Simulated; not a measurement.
**LiNiH2: a trial structure relaxed**

Aim: relax LiNiH2 from this start, NiCN2 type (P6_3/mmc, No. 194), and see where it ends.

Program: an electronic-structure code. Level of theory: DFT PBE, scalar-relativistic, plane waves, PAW. These are calculated values, not measurements.

1 further run of the same task is left out (it didn't finish).

### 1 The structure to begin with

It takes space group P6_3/mmc (No. 194, hexagonal). The conventional cell has a = 2.921 Å, b = 2.921 Å, c = 8.589 Å, α = 90.00°, β = 90.00°, γ = 120.00°. Around Li (site symmetry -6m2) lie 2 H at 1.14 Å. Ni (site symmetry -3m) has 6 H at 1.96 Å as nearest neighbours. Around H (site symmetry 3m) lie 1 Li at 1.14 Å.

As a file:

```
Li Ni H
1.0
     2.92106    0.00000    0.00000
    -1.46053    2.52971    0.00000
     0.00000    0.00000    8.58912
Li Ni H
2 2 4
Direct
  0.66667 0.33333 0.25000
  0.33333 0.66667 0.75000
  0.00000 0.00000 0.50000
  0.00000 0.00000 0.00000
  0.66667 0.33333 0.38300
  0.33333 0.66667 0.88300
  0.66667 0.33333 0.11700
  0.33333 0.66667 0.61700
```

This is candidate A: NiCN2 type (P6_3/mmc, No. 194).

### 2 A first look at the start (candidate A)

The input, input.yaml:

```yaml
crystal:
  lattice:
    - [2.9210609502, 0.0, 0.0]
    - [-1.4605304751, 2.5297129889, 0.0]
    - [0.0, 0.0, 8.5891191264]
  atoms:
    - { symbol: Li, position: [0.6666666667, 0.3333333333, 0.25] }
    - { symbol: Li, position: [0.3333333333, 0.6666666667, 0.75] }
    - { symbol: Ni, position: [0.0, 0.0, 0.5], spin: 2.0 }
    - { symbol: Ni, position: [0.0, 0.0, 0.0], spin: 2.0 }
    - { symbol: H, position: [0.6666666667, 0.3333333333, 0.383] }
    - { symbol: H, position: [0.3333333333, 0.6666666667, 0.883] }
    - { symbol: H, position: [0.6666666667, 0.3333333333, 0.117] }
    - { symbol: H, position: [0.3333333333, 0.6666666667, 0.617] }
basis:
  ecutwfc: 420
kpoints:
  mp_grid: { grid: [6, 6, 2] }
hamiltonian:
  xc: pbe
scf:
  occupations: { method: gaussian, width: 0.1 }
  lower_state_search: "off"
output:
  forces: true
  stress: true
  eigenvalues: true
  populations: true
magnetization:
  spin_polarized: true
```

Run with:

```console
> dft run input.yaml --threads 1 --pin off --max-ram 2560MiB --backend cpu --events-out ev --progress --plain --runs-dir out
```

Log, cut to the lines that bear on the results:

```text
[...]
SCF converged after 24 iterations
Magnetization: 0.0000 μB (23.0000 up, 23.0000 down)
Absolute magnetization: 0.0000 μB (∫|ρ↑−ρ↓|, with the PAW one-centre terms)
Spin contamination: 0.0000 ħ² per cell (⟨S²⟩ above its minimum at these occupations)
[...]
Free energy (F): -12146.640915 eV
[...]
E sigma→0 (E₀):  -12146.634641 eV
Entropy (-TS):   -0.012547 eV (-1.568 meV/atom)
Fermi energy:    7.591958 eV
[...]
--- Forces (eV/Å), atoms counted from 1 ---
  atom   1  Li     0.00000000    -0.00000000     0.00000000
  atom   2  Li     0.00000000     0.00000000    -0.00000000
  atom   3  Ni     0.00000000    -0.00000000     0.00000000
  atom   4  Ni    -0.00000000    -0.00000000    -0.00000000
  atom   5  H      0.00000000     0.00000000     7.16102911
  atom   6  H      0.00000000     0.00000000     7.16102911
  atom   7  H      0.00000000    -0.00000000    -7.16102911
  atom   8  H      0.00000000    -0.00000000    -7.16102911
[...]
--- Stress (GPa, compression-positive) ---
      -20.185338      -0.000000       0.000000
        0.000000     -20.185338       0.000000
        0.000000       0.000000      60.675583
  P = ⅓ Tr σ = 6.7683 GPa (67.683 kbar)
--- Band table (eV; the first three rows and the last of 28) ---
[...]
--- Löwdin populations: 8 sites ---
  site symbol       q [e]    m [muB]
     0     Li      2.4485     0.0000
     1     Li      2.4485     0.0000
     2     Ni     17.4774    -0.0000
     3     Ni     17.4774    -0.0000
     4      H      1.3971    -0.0000
     5      H      1.3971    -0.0000
     6      H      1.3971    -0.0000
     7      H      1.3971    -0.0000
  spilling = 0.012171 (of n_electrons = 46.000000)
```

It took 8.4 s on 1 thread of Arm Neoverse V1, shared host; peak memory 0.34 GiB.

Site by site:

```tsv
atom	Löwdin electrons
Li1	2.45
Li2	2.45
Ni3	17.48
Ni4	17.48
H5	1.40
H6	1.40
H7	1.40
H8	1.40
```

The Löwdin counts miss 0.56 of the 46 electrons, which the atomic orbitals do not span, so they are no charges.

Read-out: pressure 6.8 GPa, largest force 7.16 eV/Å, gap on this mesh none (metal). Stress or forces are large, so a loose relaxation on a coarse mesh comes first.

### 3 A loose first relaxation (candidate A)

Edit input.yaml of step 2 so:

```diff
@@ -8,4 +8,4 @@
     - { symbol: Li, position: [0.3333333333, 0.6666666667, 0.75] }
-    - { symbol: Ni, position: [0.0, 0.0, 0.5], spin: 2.0 }
-    - { symbol: Ni, position: [0.0, 0.0, 0.0], spin: 2.0 }
+    - { symbol: Ni, position: [0.0, 0.0, 0.5] }
+    - { symbol: Ni, position: [0.0, 0.0, 0.0] }
     - { symbol: H, position: [0.6666666667, 0.3333333333, 0.383] }
@@ -27,4 +27,6 @@
   eigenvalues: true
-  populations: true
-magnetization:
-  spin_polarized: true
+relax:
+  adjacent_minimum: "off"
+  f_tol: 0.04
+  max_steps: 70
+  cell: { stress_tol: 0.4 }
```

Run with:

```console
> dft run input.yaml --threads 1 --pin off --max-ram 2560MiB --backend cpu --events-out ev --progress --plain --runs-dir out
```

Log:

```text
Warning: RAYON_NUM_THREADS=1 ignored (pool sized by the plan → 1); use --threads N
Engine: dft, aarch64-unknown-linux-gnu
Pseudopotentials: kind: paw
Pseudopotential: Li, paw, valence charge 3, recommended cutoff 420 eV (normal), Li.paw
Pseudopotential: Ni, paw, valence charge 18, recommended cutoff 420 eV (normal), Ni.paw
Pseudopotential: H, paw, valence charge 1, recommended cutoff 420 eV (normal), H.paw
Functional definition: PBE
  parameter kappa = 0.804
  parameter beta = 0.06672455060314922
  exchange = pbe_x(kappa = kappa, mu = beta*pi^2/3)
  correlation = pbe_c(beta = beta)
Crystal: 8 atoms, lattice volume = 63.469 Å³
Basis set: ecut = 420 eV, 1241 PW (Γ), exchange–correlation on 40×40×120 points (8 copies of the dense FFT grid, shifted against one another)
Bands: 31, of which v1, the nominal top of the filled ones, is band 23 counted from 1 (22 counted from 0)
Symmetry: 24 space group operations
Space group: P63/mmc (ITA 194), of the structure as read, at distance tolerance 4.0e-5 Å
k-points: 14 of 72
Non-local potential: Li, projectors of the file, l = 0: 3, l = 1: 2, l = 2: 1
Non-local potential: Ni, projectors of the file, l = 0: 3, l = 1: 2, l = 2: 3, l = 3: 1
Non-local potential: H, projectors of the file, l = 0: 2, l = 1: 1
PAW form: soft (Blöchl's): semilocal exchange-correlation on the pseudo side does not see the compensation charge
PAW one-centre angular grid: Li, 110 points (default); XC on 64 Gauss nodes
PAW one-centre angular grid: Ni, 590 points (default); XC on 64 Gauss nodes
PAW one-centre angular grid: H, 110 points (default); XC on 64 Gauss nodes
Initial density: superposition of atomic densities (neutral atoms: chi_scale 0, normalization atom), corrected by the library's trained network
Initial wavefunctions: pseudopotential atomic-orbital guess
Functional: x = pbe(κ = 0.804, μ = 0.2195149727645171), c = pbe(β = 0.06672455060314922)
SCF iter   1: F=—  HF=-12146.652764 eV  |F-HF|=—  |Δ(HF+E_count)|=         —  Δρ=1.05e-2  dr2=5.42e-2  ethr=1.77e-3  ⟨swp⟩=5.2  Hψ=1644  notcnv=0  defer=15
preconditioner: auto → Kerker (q_TF=auto, 2.586 Å⁻¹)  [metal: Δε(μ)=0.068 eV  Ē_g=7.937 eV  σ=0.100 eV  W_gap=0.35  n_scr=12 (ndim 8)  ℏωp=23.8 eV  f_vac=0.006  D(μ)=2.52/eV (n_scr^D=24)]
SCF iter   2: F=—  HF=-12146.645740 eV  |F-HF|=—  |Δ(HF+E_count)|=   7.02e-3  Δρ=6.31e-3  dr2=2.18e-2  ethr=1.18e-4  ⟨swp⟩=1.0  Hψ=546  notcnv=0  defer=17
SCF iter   3: F=—  HF=-12146.640761 eV  |F-HF|=—  |Δ(HF+E_count)|=   4.98e-3  Δρ=9.63e-4  dr2=6.10e-4  ethr=4.74e-5  ⟨swp⟩=2.0  Hψ=463  notcnv=0  defer=17
SCF iter   4: F=—  HF=-12146.640911 eV  |F-HF|=—  |Δ(HF+E_count)|=   1.49e-4  Δρ=7.10e-4  dr2=3.13e-4  ethr=1.33e-6  ⟨swp⟩=2.0  Hψ=625  notcnv=0  defer=17
SCF iter   5: F=—  HF=-12146.640915 eV  |F-HF|=—  |Δ(HF+E_count)|=   3.92e-6  Δρ=1.55e-4  dr2=2.49e-5  ethr=6.80e-7  ⟨swp⟩=1.9  Hψ=528  notcnv=0  defer=17
SCF iter   6: F=—  HF=-12146.640915 eV  |F-HF|=—  |Δ(HF+E_count)|=   3.29e-7  Δρ=4.80e-5  dr2=3.08e-6  ethr=5.41e-8  ⟨swp⟩=2.2  Hψ=525  notcnv=0  defer=17
SCF iter   7: F=—  HF=-12146.640915 eV  |F-HF|=—  |Δ(HF+E_count)|=   1.51e-7  Δρ=1.83e-5  dr2=2.22e-7  ethr=6.69e-9  ⟨swp⟩=2.0  Hψ=495  notcnv=0  defer=17
SCF iter   8: F=-12146.640915 eV  HF=-12146.640915 eV  |F-HF|=4.64e-9  |Δ(HF+E_count)|=   1.73e-8  Δρ=6.08e-6  dr2=1.36e-8  ethr=2.17e-10  ⟨swp⟩=8.6  Hψ=1914  notcnv=0
SCF 1 converged in 8 iterations: F = -12146.640915 eV  dr2 = 1.36e-8
relax step   1: F+E_penalty+E_count = -12146.64091471 eV  Δ(F+E_penalty+E_count) = +0.000e0 eV  max|allowed force component| = 7.161e0 eV/Å  Δτ_max = 0.0000 Å  P = +6.768 GPa  Ω = 63.469 Å³  (8 SCF iters, dr2 threshold 1.00e-7 eV, accepted)
Crystal: 8 atoms, lattice volume = 57.412 Å³
Basis set: ecut = 420 eV, 1121 PW (Γ), exchange–correlation on 40×40×120 points (8 copies of the dense FFT grid, shifted against one another)
Initial density: handed on by an earlier stage of this run
Initial wavefunctions: those handed on with the density
iter 1 solved again at ethr=2.98e-4 eV; its pass at ethr=3.10e-3 eV (dr2=1.37e-1 eV) is discarded
SCF iter   1: F=—  HF=-12150.487557 eV  |F-HF|=—  |Δ(HF+E_count)|=         —  Δρ=2.25e-2  dr2=1.37e-1  ethr=2.98e-4  ⟨swp⟩=1.9  Hψ=2629  notcnv=0
preconditioner: auto → none  [insulator: Δε(μ)=0.289 eV  Ē_g=8.830 eV  σ=0.100 eV  W_gap=0.61  n_scr=12 (ndim 8)  ℏωp=25.0 eV  f_vac=0.000  D(μ)=3.01/eV (n_scr^D=38)  ε∞_Penn≈9.0]
SCF iter   2: F=—  HF=-12150.467100 eV  |F-HF|=—  |Δ(HF+E_count)|=   2.05e-2  Δρ=8.27e-3  dr2=1.64e-2  ethr=2.97e-4  ⟨swp⟩=2.0  Hψ=683  notcnv=0
SCF iter   3: F=—  HF=-12150.467673 eV  |F-HF|=—  |Δ(HF+E_count)|=   5.72e-4  Δρ=2.29e-3  dr2=1.34e-3  ethr=3.57e-5  ⟨swp⟩=1.2  Hψ=450  notcnv=0
SCF iter   4: F=—  HF=-12150.467707 eV  |F-HF|=—  |Δ(HF+E_count)|=   3.40e-5  Δρ=2.33e-4  dr2=1.23e-5  ethr=2.90e-6  ⟨swp⟩=2.2  Hψ=673  notcnv=0
SCF iter   5: F=—  HF=-12150.467629 eV  |F-HF|=—  |Δ(HF+E_count)|=   7.79e-5  Δρ=4.14e-5  dr2=6.27e-7  ethr=2.68e-8  ⟨swp⟩=2.0  Hψ=667  notcnv=0
SCF iter   6: F=-12150.467629 eV  HF=-12150.467629 eV  |F-HF|=3.93e-9  |Δ(HF+E_count)|=   1.23e-7  Δρ=4.34e-6  dr2=8.66e-9  ethr=1.36e-9  ⟨swp⟩=5.0  Hψ=2033  notcnv=0
SCF 2 converged in 6 iterations: F = -12150.467629 eV  dr2 = 8.66e-9
relax step   2: F+E_penalty+E_count = -12150.46762891 eV  Δ(F+E_penalty+E_count) = -3.827e0 eV  max|allowed force component| = 3.716e0 eV/Å  Δτ_max = 0.1501 Å  P = +7.949 GPa  Ω = 57.412 Å³  energy of the carried Pulay correction = +6.557e-3 eV  (6 SCF iters, dr2 threshold 8.00e-7 eV, accepted)
Crystal: 8 atoms, lattice volume = 55.375 Å³
Basis set: ecut = 420 eV, 1093 PW (Γ), exchange–correlation on 40×40×120 points (8 copies of the dense FFT grid, shifted against one another)
iter 1 solved again at ethr=1.68e-4 eV; its pass at ethr=3.10e-3 eV (dr2=7.73e-2 eV) is discarded
SCF iter   1: F=—  HF=-12152.288862 eV  |F-HF|=—  |Δ(HF+E_count)|=         —  Δρ=1.51e-2  dr2=7.74e-2  ethr=1.68e-4  ⟨swp⟩=2.4  Hψ=2980  notcnv=0
preconditioner: auto → none  [metal: Δε(μ)=0.099 eV  Ē_g=9.472 eV  σ=0.100 eV  W_gap=0.44  n_scr=6 (ndim 8)  ℏωp=25.4 eV  f_vac=0.000  D(μ)=2.30/eV (n_scr^D=12)]
SCF iter   2: F=—  HF=-12152.273131 eV  |F-HF|=—  |Δ(HF+E_count)|=   1.57e-2  Δρ=6.75e-3  dr2=1.34e-2  ethr=1.68e-4  ⟨swp⟩=2.1  Hψ=608  notcnv=0
SCF iter   3: F=—  HF=-12152.271635 eV  |F-HF|=—  |Δ(HF+E_count)|=   1.50e-3  Δρ=1.40e-3  dr2=4.69e-4  ethr=2.92e-5  ⟨swp⟩=2.0  Hψ=500  notcnv=0
SCF iter   4: F=—  HF=-12152.271691 eV  |F-HF|=—  |Δ(HF+E_count)|=   5.54e-5  Δρ=2.96e-4  dr2=2.04e-5  ethr=1.02e-6  ⟨swp⟩=2.0  Hψ=751  notcnv=0
SCF iter   5: F=—  HF=-12152.271690 eV  |F-HF|=—  |Δ(HF+E_count)|=   7.81e-7  Δρ=6.60e-5  dr2=9.02e-7  ethr=4.44e-8  ⟨swp⟩=2.1  Hψ=714  notcnv=0
SCF iter   6: F=-12152.271690 eV  HF=-12152.271690 eV  |F-HF|=6.79e-9  |Δ(HF+E_count)|=   3.38e-7  Δρ=7.46e-6  dr2=1.10e-8  ethr=1.74e-9  ⟨swp⟩=8.2  Hψ=2257  notcnv=0
SCF 3 converged in 6 iterations: F = -12152.271690 eV  dr2 = 1.10e-8
relax step   3: F+E_penalty+E_count = -12152.27169037 eV  Δ(F+E_penalty+E_count) = -1.804e0 eV  max|allowed force component| = 1.384e0 eV/Å  Δτ_max = 0.1064 Å  P = +10.226 GPa  Ω = 55.375 Å³  energy of the carried Pulay correction = +8.913e-3 eV  (6 SCF iters, dr2 threshold 8.00e-7 eV, accepted)
[... 12 lines left out ...]
relax step   4: F+E_penalty+E_count = -12152.82941216 eV  Δ(F+E_penalty+E_count) = -5.577e-1 eV  max|allowed force component| = 4.797e-1 eV/Å  Δτ_max = 0.0737 Å  P = +2.677 GPa  Ω = 59.829 Å³  energy of the carried Pulay correction = +3.863e-3 eV  (6 SCF iters, dr2 threshold 8.00e-7 eV, accepted)
[... 11 lines left out ...]
relax step   5: F+E_penalty+E_count = -12152.93218865 eV  Δ(F+E_penalty+E_count) = -1.028e-1 eV  max|allowed force component| = 8.019e-2 eV/Å  Δτ_max = 0.0401 Å  P = -0.552 GPa  Ω = 62.689 Å³  energy of the carried Pulay correction = +8.086e-4 eV  (6 SCF iters, dr2 threshold 8.00e-7 eV, accepted)
[... 12 lines left out ...]
relax step   6: F+E_penalty+E_count = -12152.93685845 eV  Δ(F+E_penalty+E_count) = -4.670e-3 eV  max|allowed force component| = 1.088e-2 eV/Å  Δτ_max = 0.0130 Å  P = +0.193 GPa  Ω = 62.305 Å³  energy of the carried Pulay correction = +1.211e-3 eV  (6 SCF iters, dr2 threshold 8.00e-7 eV, accepted)
[... 11 lines left out ...]
relax step   7: F+E_penalty+E_count = -12152.95018598 eV  Δ(F+E_penalty+E_count) = -1.333e-2 eV  max|allowed force component| = 9.851e-3 eV/Å  Δτ_max = 0.0000 Å  P = +0.559 GPa  Ω = 62.305 Å³  stress off target by 1.18e0 GPa  SCF on the basis re-selected at this cell (its energy is not comparable with the rows above)  (6 SCF iters)
[... 12 lines left out ...]
relax step   8: F+E_penalty+E_count = -12152.95139652 eV  Δ(F+E_penalty+E_count) = -1.211e-3 eV  max|allowed force component| = 4.147e-3 eV/Å  Δτ_max = 0.0018 Å  P = +0.071 GPa  Ω = 62.689 Å³  energy of the carried Pulay correction = -3.739e-4 eV  (6 SCF iters, dr2 threshold 8.00e-7 eV, accepted)
iter 1 solved again at ethr=3.69e-8 eV; its pass at ethr=3.10e-3 eV (dr2=1.70e-5 eV) is discarded
SCF iter   1: F=—  HF=-12152.951336 eV  |F-HF|=—  |Δ(HF+E_count)|=         —  Δρ=2.79e-4  dr2=1.08e-6  ethr=3.69e-8  ⟨swp⟩=3.0  Hψ=2897  notcnv=0
preconditioner: auto → none  [metal: Δε(μ)=0.100 eV  Ē_g=8.802 eV  σ=0.100 eV  W_gap=0.43  n_scr=8 (ndim 8)  ℏωp=23.9 eV  f_vac=0.000  D(μ)=2.45/eV (n_scr^D=8)]
SCF iter   2: F=—  HF=-12152.951673 eV  |F-HF|=—  |Δ(HF+E_count)|=   3.37e-4  Δρ=1.40e-4  dr2=2.62e-7  ethr=2.35e-9  ⟨swp⟩=2.0  Hψ=600  notcnv=0
SCF iter   3: F=—  HF=-12152.951758 eV  |F-HF|=—  |Δ(HF+E_count)|=   8.50e-5  Δρ=1.04e-5  dr2=7.53e-9  ethr=5.70e-10  ⟨swp⟩=2.1  Hψ=590  notcnv=0
iter 4 did not close the SCF: its close was put off for the readings that it lacked (scf_convergence_deferred on its scf_iter line)
SCF iter   4: F=-12152.951758 eV  HF=-12152.951758 eV  |F-HF|=4.00e-11  |Δ(HF+E_count)|=   4.49e-7  Δρ=1.07e-6  dr2=3.88e-10  ethr=1.64e-11  ⟨swp⟩=2.1  Hψ=647  notcnv=0
iter 5 did not close the SCF: its close was put off for the readings that it lacked (scf_convergence_deferred on its scf_iter line)
SCF iter   5: F=-12152.951758 eV  HF=-12152.951758 eV  |F-HF|=9.09e-11  |Δ(HF+E_count)|=  2.15e-10  Δρ=3.55e-7  dr2=5.86e-11  ethr=1.00e-12  ⟨swp⟩=2.2  Hψ=663  notcnv=0
SCF iter   6: F=-12152.951758 eV  HF=-12152.951758 eV  |F-HF|=1.09e-11  |Δ(HF+E_count)|=  1.06e-10  Δρ=4.84e-8  dr2=5.95e-13  ethr=1.00e-12  ⟨swp⟩=1.9  Hψ=1095  notcnv=0
SCF 9 converged in 6 iterations: F = -12152.951758 eV  dr2 = 5.95e-13
relax step   9: F+E_penalty+E_count = -12152.95175811 eV  Δ(F+E_penalty+E_count) = -3.616e-4 eV  max|allowed force component| = 4.173e-3 eV/Å  Δτ_max = 0.0000 Å  P = +0.073 GPa  Ω = 62.689 Å³  stress off target by 2.51e-1 GPa  SCF on the basis re-selected at this cell (its energy is not comparable with the rows above)  (6 SCF iters)
basis re-selected at this cell: Δ(F+E_penalty+E_count) = -3.616e-4 eV, ΔP = +0.003 GPa vs the last step (what re-selecting the basis moved, of the pressure what is left beyond the Pulay correction that the steps carried, after the strain that the cell walked since its last selection, with what the two solves' SCF thresholds leave and, on support functions, any second-order correction that the steps lacked; it is no measure of the basis error at this ecutwfc). This SCF's stress stands 2.51e-1 GPa from its target on what of the cell is left free (relax.cell.stress_tol is 4.00e-1 GPa) and its largest allowed force component is 4.17e-3 eV/Å (relax.f_tol is 4.00e-2 eV/Å): within both
SCF converged after 6 iterations
Free energy (F): -12152.951758 eV
Harris-Foulkes:  -12152.951758 eV  (|F-HF|=1.09e-11)
Internal energy: -12152.939532 eV  (E = F + TS)
E sigma→0 (E₀):  -12152.945645 eV
Entropy (-TS):   -0.012226 eV (-1.528 meV/atom)
Fermi energy:    8.550609 eV
--- Per-component energies (eV) ---
  E_band       = -1077.574797
  E_kinetic    = 667.938487
  E_local      = -11007.295990  (includes V_loc(G=0)·N_el)
  E_nonlocal   = 1218.880767
  E_hartree    = 4714.883741
  E_xc         = -227.608644
  E_vxc        = -293.812238  (∫ρ·V_xc dr)
  E_paw        = -3311.512822  (= ΣΔE_a)
  E_vpaw       = -1093.050157  (= ΣTr[D̂ρ^β])
  E_aug_tail   = -0.003129  (compensation charges beyond the density's cutoff)
  E_ewald      = -4208.221943
  E_smearing   = -0.012226  (= −TS)
  E_closure    = -0.000000  (closes the sum)
  Σ components = -12152.951758   (vs F -12152.951758, Δ=0.00e0)
--- Forces (eV/Å), atoms counted from 1 ---
  atom   1  Li     0.00000000    -0.00000000     0.00000000
  atom   2  Li    -0.00000000     0.00000000    -0.00000000
  atom   3  Ni    -0.00000000     0.00000000     0.00000000
  atom   4  Ni    -0.00000000    -0.00000000     0.00000000
  atom   5  H     -0.00000000    -0.00000000     0.00417268
  atom   6  H      0.00000000     0.00000000     0.00417268
  atom   7  H     -0.00000000    -0.00000000    -0.00417268
  atom   8  H      0.00000000     0.00000000    -0.00417268
  max |Σ_I F_I| component: 4.92e-18 eV/Å
--- Stress (GPa, compression-positive) ---
       -0.015198       0.000000       0.000000
        0.000000      -0.015198       0.000000
        0.000000       0.000000       0.250887
  P = ⅓ Tr σ = 0.0735 GPa (0.735 kbar)
--- Band table (eV; the first three rows and the last of 14) ---
  k-point 0: bands = ["-95.2218", "-95.2218", "-55.6747", "-55.6747", "-55.6747", "-55.6747", "-55.4931", "-55.4930", "-38.2928", "-38.2928", "-2.6412", "-2.5982", "2.2775", "2.8526", "4.9775", "5.5306", "5.7420", "5.7420", "5.7434", "5.7434", "6.8112", "6.8112", "6.8142", "6.8142", "10.0088", "11.3825", "14.8406", "17.1481", "21.6678", "23.4290", "23.8462"]
  k-point 1: bands = ["-95.2218", "-95.2218", "-55.6747", "-55.6747", "-55.6747", "-55.6747", "-55.4931", "-55.4931", "-38.2928", "-38.2928", "-2.6201", "-2.6201", "2.5318", "2.5318", "5.2943", "5.2943", "5.7427", "5.7427", "5.7427", "5.7427", "6.8127", "6.8127", "6.8127", "6.8127", "10.5486", "10.5486", "16.1601", "16.1601", "21.8796", "21.8796", "24.3911"]
  k-point 2: bands = ["-95.2200", "-95.2200", "-55.6922", "-55.6922", "-55.6790", "-55.6790", "-55.4908", "-55.4908", "-38.2816", "-38.2815", "-1.9239", "-1.8774", "2.3785", "2.7334", "5.2319", "5.4775", "5.6092", "5.7841", "6.0340", "6.0356", "6.7494", "6.7541", "6.8718", "7.2022", "10.1052", "11.7408", "15.2622", "16.7545", "19.0643", "20.0981", "20.3651"]
  k-point 13: bands = ["-95.2137", "-95.2137", "-55.7238", "-55.7238", "-55.7238", "-55.7238", "-55.4830", "-55.4830", "-38.2422", "-38.2422", "2.1259", "2.1259", "2.2253", "2.2253", "5.6378", "5.6378", "5.7455", "5.7455", "6.4308", "6.4308", "8.7294", "8.7294", "8.9169", "8.9169", "10.1609", "10.1609", "11.6086", "11.6086", "13.0802", "13.0802", "15.5491"]
--- Relaxed structure (7 steps of the walk, 7 accepted, 2 SCFs on fresh bases) ---
  F+E_penalty+E_count = -12152.95175811 eV   max|allowed force component| = 4.173e-3 eV/Å   (the final SCF, on the basis selected at the relaxed cell)
  cell:  # Å, volume = 62.6889 Å³
    - [2.714138948194079, 1.501437534958541e-33, 0.0]
    - [-1.3570694740970395, 2.3505132785368485, 3.4272950547107998e-18]
    - [0.0, 1.1636674055728813e-17, 9.82643786442383]
  atoms:
    - { symbol: Li, position: [0.6666666666666666, 0.3333333333333333, 0.25000000000000006] }
    - { symbol: Li, position: [0.3333333333333333, 0.6666666666666666, 0.7500000000000001] }
    - { symbol: Ni, position: [-5.7777898331617076e-34, -3.851859888774472e-34, 0.5000000000000001] }
    - { symbol: Ni, position: [-4.275780274995473e-34, -9.040716551663872e-35, -9.467229612228776e-21] }
    - { symbol: H, position: [0.6666666666666666, 0.3333333333333333, 0.4274095065946475] }
    - { symbol: H, position: [0.3333333333333333, 0.6666666666666666, 0.9274095065946475] }
    - { symbol: H, position: [0.6666666666666666, 0.3333333333333333, 0.07259049340535258] }
    - { symbol: H, position: [0.3333333333333333, 0.6666666666666666, 0.5725904934053527] }
```

Wall time 19 s (1 thread of Arm Neoverse V1, shared host); peak memory 0.34 GiB.

Step by step:

| step | E - E(step 1) (eV/cell) | largest force component (eV/Å) | pressure (GPa) | volume (Å³) |
| --- | --- | --- | --- | --- |
| 1 | 0.0000 | 7.1610 | 6.77 | 63.47 |
| 2 | -3.8267 | 3.7159 | 7.95 | 57.41 |
| 3 | -5.6308 | 1.3843 | 10.23 | 55.37 |
| 4 | -6.1885 | 0.4797 | 2.68 | 59.83 |
| 5 | -6.2913 | 0.0802 | -0.55 | 62.69 |
| 6 | -6.2959 | 0.0109 | 0.19 | 62.31 |
| 7 | -6.3093 | 0.0099 | 0.56 | 62.31 |
| 8 | -6.3105 | 0.0041 | 0.07 | 62.69 |
| 9 | -6.3108 | 0.0042 | 0.07 | 62.69 |

Step 1 is the start. Steps 7, 9 each repeat the geometry before them on a plane-wave basis chosen anew, so the energy can jump there without any move.

|  | before | after | change |
| --- | --- | --- | --- |
| a (Å) | 2.921 | 2.714 | -7.1 % |
| b (Å) | 2.921 | 2.714 | -7.1 % |
| c (Å) | 8.589 | 9.826 | +14.4 % |
| volume (Å³/atom) | 7.93 | 7.84 | -1.2 % |
| shortest distance (Å) | 1.142 | 1.722 | +50.7 % |
| space group (0.01 Å) | P6_3/mmc | P6_3/mmc | same |

The run keeps the 24 symmetry operations of the start, so it could not have lowered the symmetry.

(Continued in part 2 of 2.)
